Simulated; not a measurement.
# ZnH2O (SMILES [OH][ZnH]) at 6 levels

Wanted: a comparison of 6 runs (HF/STO-3G, HF/3-21G, HF/aug-cc-pVDZ, PBE/aug-cc-pVDZ, SVWN5/aug-cc-pVDZ, MP2/aug-cc-pVDZ) of ZnH2O. 

The results are computed with an electronic-structure code.

25 further runs of the same task are left out: 25 set aside as unsound or not needed. Runs told in other sessions of the task aren't counted.

## 1. Starting point

The species is ZnH2O (4 atoms), meant as a singlet with charge 0. As SMILES, `[OH][ZnH]`. The O1–H3 distance was set to 1.724 Å, away from the relaxed value. At this shape a bond of the SMILES string is far longer than usual.

Bond lengths: O1–Zn2 1.774 Å, Zn2–H4 1.514 Å. Angles: O1–Zn2–H4 176.0°.

## 2. The energy at HF/STO-3G (run 1)

Contents of input.yaml:

```yaml
crystal:
  periodic: [false, false, false]
  atoms:
    - {symbol: O, position_ang: [0.933890, -0.445049, 0.583918]}
    - {symbol: Zn, position_ang: [0.623490, 1.124551, -0.183182]}
    - {symbol: H, position_ang: [-0.305200, -1.640400, 0.498600]}
    - {symbol: H, position_ang: [0.455390, 2.494451, -0.805982]}
basis:
  gaussian:
    orbitals: STO-3G
hamiltonian:
  xc: hf
accuracy: high
output: {orbitals: {seedname: orbitals}}
```

Command:

```
$ dft run input.yaml --threads 1 --pin off --max-ram 2610MiB --events-out events.jsonl --progress --plain --runs-dir runs
```

What it wrote:

```text
Warning: RAYON_NUM_THREADS=1 ignored (pool sized by the plan → 1); use --threads N
Functional definition: HF
  name "HF"
  exchange = exact_x
  correlation = 0
361 factors; integrals over basis functions are off by at most 1.3e-8 eV
mean field evaluation 1: about -49412.6486 eV, gradient 2.1e2 eV
mean field evaluation 2: about -49416.3458 eV, gradient 2.1e2 eV
mean field evaluation 4: about -49793.4020 eV, gradient 8.5e1 eV
mean field evaluation 8: about -49840.9916 eV, gradient 4.5e1 eV
mean field evaluation 16: about -49850.2456 eV, gradient 5.2e-1 eV
mean field evaluation 32: about -49851.2373 eV, gradient 2.1e-8 eV
mean field evaluation 64: about -49784.0027 eV, gradient 1.1e2 eV
mean field evaluation 96: about -49786.1018 eV, gradient 3.6e1 eV
mean field evaluation 128: about -49850.4907 eV, gradient 1.7e0 eV
mean field evaluation 160: about -49851.2373 eV, gradient 1.2e-6 eV
mean field evaluation 192: about -49689.8849 eV, gradient 1.6e2 eV
mean field evaluation 224: about -49848.8173 eV, gradient 3.2e0 eV
mean field -49851.23733513 eV, -1831.9991816836 hartree, gradient 2.1e-8 eV, S^2 0.000000; 2 other end points of the search recorded, 0 dependent functions left out
reference -49851.23733513 eV, -1831.9991816836 hartree; 20, 20 occupied and 5, 5 virtual orbitals, 361 factors
Total energy: -49851.23733513 eV, -1831.9991816836 hartree
```

It took 0.42 s on 1 thread of Arm Neoverse V2, shared host.

## 3. A single-point energy at HF/3-21G (run 2)

Contents of in.yaml:

```yaml
crystal:
  periodic: [false, false, false]
  atoms:
    - {symbol: O, position_ang: [0.933890, -0.445049, 0.583918]}
    - {symbol: Zn, position_ang: [0.623490, 1.124551, -0.183182]}
    - {symbol: H, position_ang: [-0.305200, -1.640400, 0.498600]}
    - {symbol: H, position_ang: [0.455390, 2.494451, -0.805982]}
basis:
  gaussian: {orbitals: 3-21G-spherical.json}
hamiltonian: {xc: hf}
accuracy: high
output: {orbitals: {seedname: orbitals}}
```

The basis set 3-21G is read from a file made from the Basis Set Exchange's data (not shown).

Command:

```
$ dft run in.yaml --threads 1 --pin off --max-ram 2610MiB --events-out events.jsonl --progress --plain --runs-dir runs
```

What it wrote:

```text
Warning: RAYON_NUM_THREADS=1 ignored (pool sized by the plan → 1); use --threads N
[... 4 set-up lines as earlier in the session ...]
653 factors; integrals over basis functions are off by at most 3.6e-9 eV
mean field evaluation 1: about -50182.8458 eV, gradient 4.8e1 eV
mean field evaluation 2: about -50183.0808 eV, gradient 4.9e1 eV
mean field evaluation 4: about -50189.2991 eV, gradient 4.2e0 eV
mean field evaluation 8: about -50189.4353 eV, gradient 7.2e-1 eV
mean field evaluation 16: about -50189.4376 eV, gradient 8.9e-7 eV
mean field -50189.43761490 eV, -1844.4278127250 hartree, gradient 2.6e-8 eV, S^2 0.000000; 0 other end points of the search recorded, 0 dependent functions left out
reference -50189.43761490 eV, -1844.4278127250 hartree; 20, 20 occupied and 20, 20 virtual orbitals, 653 factors
Total energy: -50189.43761490 eV, -1844.4278127250 hartree
```

Run time: 0.3 s. Hardware: 1 thread of Arm Neoverse V2, shared host.

Runs 3 to 5 aren't shown in full; the table further down has their settings and results.

## 4. A single-point energy at MP2/aug-cc-pVDZ (run 6)

Contents of molecule.yaml:

```yaml
basis:
  gaussian:
    orbitals: aug-cc-pVDZ
crystal:
  periodic: [false, false, false]
  atoms:
    - {symbol: O, position_ang: [0.933890, -0.445049, 0.583918]}
    - {symbol: Zn, position_ang: [0.623490, 1.124551, -0.183182]}
    - {symbol: H, position_ang: [-0.305200, -1.640400, 0.498600]}
    - {symbol: H, position_ang: [0.455390, 2.494451, -0.805982]}
correlation:
  method: mp2
  frozen_orbitals: {H: 0, O: 1, Zn: 5}
accuracy: high
```

Command:

```
$ dft run molecule.yaml --threads 1 --pin off --max-ram 2610MiB --events-out events.jsonl --progress --plain --runs-dir runs
```

What it wrote, shortened:

```text
Warning: RAYON_NUM_THREADS=1 ignored (pool sized by the plan → 1); use --threads N
[... 2 set-up lines as earlier in the session ...]
[...]
2003 factors; integrals over basis functions are off by at most 4.4e-9 eV
[...]
mean field -50442.02822495 eV, -1853.7103464321 hartree, gradient 2.5e-8 eV, S^2 0.000000; 0 other end points of the search recorded, 0 dependent functions left out; unrestricted orbitals would lower it
[...]
unrestricted determinant -50443.28489844 eV, -1853.7565283310 hartree, S^2 0.7755
6 core orbitals not correlated: weight in the atoms' cores, before any rotation towards them, 1.000 or more for the frozen orbitals, at most 0.000 for the correlated occupied ones
reference -50442.02822495 eV, -1853.7103464321 hartree; 14, 14 occupied and 80, 80 virtual orbitals, 2003 factors
second order -25.50387739 eV of doubles, -0.00000000 eV of singles
Total energy: -50467.53210234 eV, -1854.6475966390 hartree
```

Run time: 9.3 s. Hardware: 1 thread of Arm Neoverse V2, shared host; peak memory 0.31 GiB.

## 5. The series

```
run              level  frozen core orbitals   energy (Eh)  HOMO energy (eV)  LUMO energy (eV)  HOMO–LUMO gap (eV)  wall time
  1          HF/STO-3G                     –  -1831.999182             -4.06              4.69                8.75     0.42 s
  2           HF/3-21G                     –  -1844.427813            -11.07              1.22               12.29      0.3 s
  3     HF/aug-cc-pVDZ                     –  -1853.710346            -11.68              0.03               11.70      6.6 s
  4    PBE/aug-cc-pVDZ                     –  -1855.402973             -6.42             -4.50                1.93        9 s
  5  SVWN5/aug-cc-pVDZ                     –  -1852.315987             -6.54             -4.58                1.96      7.5 s
  6    MP2/aug-cc-pVDZ                     6  -1854.647597                 –                 –                   –      9.3 s
```

## 6. Outcome

| quantity | value |
| --- | --- |
| run 6: total energy | -1854.64760 Eh |
| run 6: correlation energy (6 core orbitals frozen) | -937.3 mEh |

Over runs 1, 2, 3, 4, 5 the HOMO–LUMO gap runs from 1.93 eV (PBE/aug-cc-pVDZ) to 12.29 eV (HF/3-21G). The two ends differ in method and basis. Totals of different functionals can't be ranked against each other. In run 6 the log says that unrestricted orbitals would lower the reference, so the values rest on an unstable closed-shell determinant (other closed-shell runs at this shape may share the fault). In run 1 the basis is minimal, so the values are rough. All runs together took 33 s, the longest 9.3 s.
